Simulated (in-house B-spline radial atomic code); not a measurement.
# Mc⁶⁷⁺: ionisation energy by several methods

Wanted: one ionisation energy, Mc⁶⁷⁺ to configuration [Kr] 4d10 4f1, up the ladder of functionals.

Method: scalar-relativistic (X2C), several functionals, spin-polarised; spherical all-electron atom at the radial basis limit. Code: in-house B-spline radial atomic code version 1.

### Step 1. The system

| Item | Value |
| --- | --- |
| element | moscovium (Z = 115) |
| charge | +67 |
| electrons | 48 |
| configuration | [Kr] 4d10 4f2 |
| nucleus | Fermi, rms radius 6.104 fm |

The outer shells:

[Kr] 4d10 4f2
```
[Kr] core
4d [↑↓][↑↓][↑↓][↑↓][↑↓]
4f [↑ ][↑ ][  ][  ][  ][  ][  ]
```

Where spins are not typed, each open shell is filled with up spins first.

The configuration is taken from the isoelectronic series, and need not be the lowest at this charge.

### Step 2. SCAN, a meta-GGA

The run's settings:

```ini
Z = 115
electrons = 48.0
configuration = [Kr] 4d10 4f2
hamiltonian = x2c
method = scan,scan
spin_polarised = True
nucleus = fermi
rms_radius = 6.103572572549927
mass_number = 290
atomic_mass = 290.196235
speed_of_light = 137.035999084
```

Main fields of the result record, rounded:

```text
{
  "status": "converged",
  "scf [iteration, energy, orbital gradient]": [
    [1, -46915.6481744, 0.582],
    [2, -46915.6749198, 0.00243],
    [3, -46915.6749217, 0.00118],
    [4, -46915.6749221, 0.000575],
    [5, -46915.6749222, 3.24e-05],
    [6, -46915.6749222, 4.35e-06],
    [7, -46915.6749222, 9.69e-08]
  ],
  "energy [hartree]": {"total": -46915.6749222, "kinetic": 70678.5532193, "nuclear": -125755.295331, "coulomb": 8754.57358728, "xc": -593.506397427},
  "orbitals [hartree, bohr; first row names the columns]": [
    ["name", "occ", "eps", "<r>", "<r^2>", "<1/r>", "r_max"],
    ["1s up", 1.0, -7698.3744, 0.0082323, 0.0001047, 255.03, 0.003723],
    ["1s down", 1.0, -7698.375, 0.0082323, 0.0001047, 255.03, 0.003723],
    ["2s up", 1.0, -1701.2648, 0.037773, 0.0017717, 64.592, 0.032161],
    ["2s down", 1.0, -1701.2546, 0.037772, 0.0017717, 64.593, 0.032161],
    ["2p up", 3.0, -1312.1274, 0.038782, 0.0018751, 34.314, 0.029339],
    ["2p down", 3.0, -1312.1151, 0.038781, 0.001875, 34.315, 0.029338],
    ["3s up", 1.0, -561.07259, 0.10094, 0.011845, 21.442, 0.094466],
    ["3s down", 1.0, -560.87708, 0.1009, 0.011837, 21.455, 0.094451],
    ["3p up", 3.0, -456.43721, 0.10997, 0.014172, 13.622, 0.1024],
    ["3p down", 3.0, -456.18268, 0.10991, 0.014159, 13.63, 0.10238],
    ["3d up", 5.0, -388.60046, 0.10335, 0.012446, 11.563, 0.085912],
    ["3d down", 5.0, -388.38232, 0.10329, 0.012431, 11.569, 0.085869],
    ["4s up", 1.0, -249.82381, 0.20885, 0.049444, 9.236, 0.20541],
    ["4s down", 1.0, -249.48167, 0.20898, 0.049501, 9.2233, 0.20542],
    ["4p up", 3.0, -213.14005, 0.22942, 0.059938, 6.5785, 0.22659],
    ["4p down", 3.0, -212.85091, 0.22958, 0.060017, 6.5704, 0.22664],
    ["4d up", 5.0, -186.6241, 0.23328, 0.062458, 5.7511, 0.22763],
    ["4d down", 5.0, -186.32592, 0.23349, 0.062563, 5.7436, 0.22772],
    ["4f up", 2.0, -167.4069, 0.21376, 0.051592, 5.3643, 0.18532]
  ],
  "sum_r [bohr^k]": {"-1": 1211.55, "1": 6.775602, "2": 1.435168},
  "radius_at_0.001 [bohr]": 0.6937,
  "radius_enclosing [bohr]": {"0.5": 0.1154, "0.9": 0.2798, "0.99": 0.3945},
  "slater [hartree]": {
    "F0(4d up,4d up)": 3.8458,
    "F2(4d up,4d up)": 1.9361,
    "F4(4d up,4d up)": 1.3185,
    "F0(4d up,4d down)": 3.844,
    "F2(4d up,4d down)": 1.9357,
    "F4(4d up,4d down)": 1.3182,
    "F0(4d up,4f up)": 3.9768,
    "F2(4d up,4f up)": 1.9593,
    "F4(4d up,4f up)": 1.2669,
    "G1(4d up,4f up)": 1.892,
    "G3(4d up,4f up)": 1.3424,
    "G5(4d up,4f up)": 0.99758,
    "F0(4d down,4d down)": 3.8422,
    "F2(4d down,4d down)": 1.9352,
    "F4(4d down,4d down)": 1.3179,
    "F0(4d down,4f up)": 3.9749,
    "F2(4d down,4f up)": 1.9586,
    "F4(4d down,4f up)": 1.2664,
    "F0(4f up,4f up)": 4.2277,
    "F2(4f up,4f up)": 2.2917,
    "F4(4f up,4f up)": 1.5098,
    "F6(4f up,4f up)": 1.1096
  },
  "ionisation_energy [hartree]": 169.333969
}
```

Wall time 0.65 s (1 thread, shared host).

The run also solves the next ion with the same method; the record keeps the difference, ionisation_energy. radius_at_0.001 is where the density falls to 0.001 electrons per bohr³. Meta-GGA runs start from a PBE run whose iterations are not counted.

Radial density 4πr²n(r) and radial functions P(r) = rR(r):

| r (bohr) | 4πr²n | 4d down | 4f up |
| --- | --- | --- | --- |
| 0.000878 | 127.3 | 0.0002 | 0.0000 |
| 0.00126 | 158.5 | 0.0005 | 0.0000 |
| 0.00180 | 188.3 | 0.0012 | 0.0000 |
| 0.00258 | 211.2 | 0.0029 | 0.0000 |
| 0.00370 | 218.6 | 0.0071 | 0.0001 |
| 0.00531 | 204.5 | 0.0171 | 0.0002 |
| 0.00760 | 174.3 | 0.0403 | 0.0007 |
| 0.0109 | 152.6 | 0.0936 | 0.0025 |
| 0.0156 | 172.3 | 0.2073 | 0.0086 |
| 0.0224 | 226.4 | 0.4326 | 0.0283 |
| 0.0321 | 240.6 | 0.8091 | 0.0870 |
| 0.0460 | 194.6 | 1.2856 | 0.2446 |
| 0.0658 | 205.6 | 1.5485 | 0.6013 |
| 0.0944 | 222.7 | 1.0097 | 1.2452 |
| 0.135 | 126.8 | -0.5766 | 2.0134 |
| 0.194 | 121.4 | -2.1605 | 2.3406 |
| 0.278 | 82.79 | -2.0738 | 1.7121 |
| 0.398 | 11.17 | -0.8232 | 0.6568 |
| 0.570 | 0.1811 | -0.1118 | 0.0994 |
| 0.817 | 0.0001655 | -0.0035 | 0.0039 |

On the record's full grid the radial density has clear maxima near r = 0.0037, 0.027, 0.079, 0.19 bohr.

### Step 3. Hartree-Fock

Changes to the settings of step 2:

```diff
@@ -4,3 +4,3 @@
 hamiltonian = x2c
-method = scan,scan
+method = hf
 spin_polarised = True
```

Main fields:

```text
{
  "status": "converged",
  "iterations": 8,
  "energy [hartree]": {"total": -46902.9238243, "kinetic": 70612.2047339, "nuclear": -125688.575232, "coulomb": 8750.58258184, "exact_exchange": -577.135908374},
  "orbitals [hartree, bohr; first row names the columns]": [
    ["name", "occ", "eps", "<r>"],
    ["1s up", 1.0, -7742.4558, 0.0082253],
    ["1s down", 1.0, -7742.4569, 0.0082253],
    ["2s up", 1.0, -1716.9149, 0.037763],
    ["2s down", 1.0, -1716.9023, 0.037762],
    ["2p up", 3.0, -1324.5266, 0.038782],
    ["2p down", 3.0, -1324.5082, 0.03878],
    ["3s up", 1.0, -568.42289, 0.1009],
    ["3s down", 1.0, -568.13375, 0.10086],
    ["3p up", 3.0, -462.39017, 0.10988],
    ["3p down", 3.0, -462.00828, 0.1098],
    ["3d up", 5.0, -393.34798, 0.10322],
    ["3d down", 5.0, -392.91169, 0.1031],
    ["4s up", 1.0, -253.26507, 0.20913],
    ["4s down", 1.0, -252.82497, 0.20922],
    ["4p up", 3.0, -215.94844, 0.2294],
    ["4p down", 3.0, -215.53521, 0.22958],
    ["4d up", 5.0, -188.58446, 0.23345],
    ["4d down", 5.0, -188.06828, 0.23377],
    ["4f up", 2.0, -169.39393, 0.21383]
  ],
  "sum_r [bohr^k]": {"-1": 1210.75, "1": 6.776064, "2": 1.435475},
  "ionisation_energy [hartree]": 169.304387
}
```

Wall time 0.56 s (1 thread, shared host).

### Step 4. LDA (PW92)

Changes to the settings of step 3:

```diff
@@ -4,3 +4,3 @@
 hamiltonian = x2c
-method = hf
+method = lda,pw
 spin_polarised = True
```

Main fields:

```text
{
  "status": "converged",
  "iterations": 8,
  "energy [hartree]": {"total": -46886.3187748, "kinetic": 70588.4953777, "nuclear": -125663.754483, "coulomb": 8752.75000741, "xc": -563.809676939},
  "orbitals [hartree, bohr; first row names the columns]": [
    ["name", "occ", "eps", "<r>"],
    ["1s up", 1.0, -7684.9129, 0.0082411],
    ["1s down", 1.0, -7684.9133, 0.0082411],
    ["2s up", 1.0, -1696.798, 0.037817],
    ["2s down", 1.0, -1696.7888, 0.037817],
    ["2p up", 3.0, -1309.8574, 0.038792],
    ["2p down", 3.0, -1309.8464, 0.038791],
    ["3s up", 1.0, -559.07608, 0.10107],
    ["3s down", 1.0, -558.90463, 0.10104],
    ["3p up", 3.0, -455.28587, 0.11006],
    ["3p down", 3.0, -455.08532, 0.11003],
    ["3d up", 5.0, -387.9594, 0.10335],
    ["3d down", 5.0, -387.79197, 0.10331],
    ["4s up", 1.0, -248.95747, 0.20871],
    ["4s down", 1.0, -248.69915, 0.20878],
    ["4p up", 3.0, -212.5063, 0.22954],
    ["4p down", 3.0, -212.27948, 0.22964],
    ["4d up", 5.0, -186.36146, 0.23332],
    ["4d down", 5.0, -186.13936, 0.23345],
    ["4f up", 2.0, -167.44982, 0.21362]
  ],
  "sum_r [bohr^k]": {"-1": 1210.512, "1": 6.776665, "2": 1.435808},
  "ionisation_energy [hartree]": 169.404313
}
```

Run time: 0.39 s. Hardware: 1 thread, shared host.

### Step 5. Results

| method | rung | total energy (hartree) | ΔSCF (eV) | −ε highest (eV) |
| --- | --- | --- | --- | --- |
| LDA (PW92) | LDA | -46886.3188 | 4609.73 | 4556.54 (4f up) |
| SCAN | meta-GGA | -46915.6749 | 4607.81 | 4555.37 (4f up) |
| Hartree-Fock | Hartree-Fock | -46902.9238 | 4607.01 | 4609.44 (4f up) |

What this shows: For the ionisation energy the methods span 2.72 eV, from Hartree-Fock (4607.01 eV) to LDA (PW92) (4609.73 eV), which is 0.059 % of the mean. No tabulated value is at hand. Relativistic terms that a run leaves out are large in so heavy an atom.

Members of this set that are not shown: 4 used exact exchange with fractional occupations of an open shell, which is unsound here.

What each method cost (CPU seconds, one thread, shared host; runs marked * also made radial tables):

| method | CPU time |
| --- | --- |
| LDA (PW92) | 0.39 s |
| Hartree-Fock* | 0.56 s |
| SCAN* | 0.65 s |
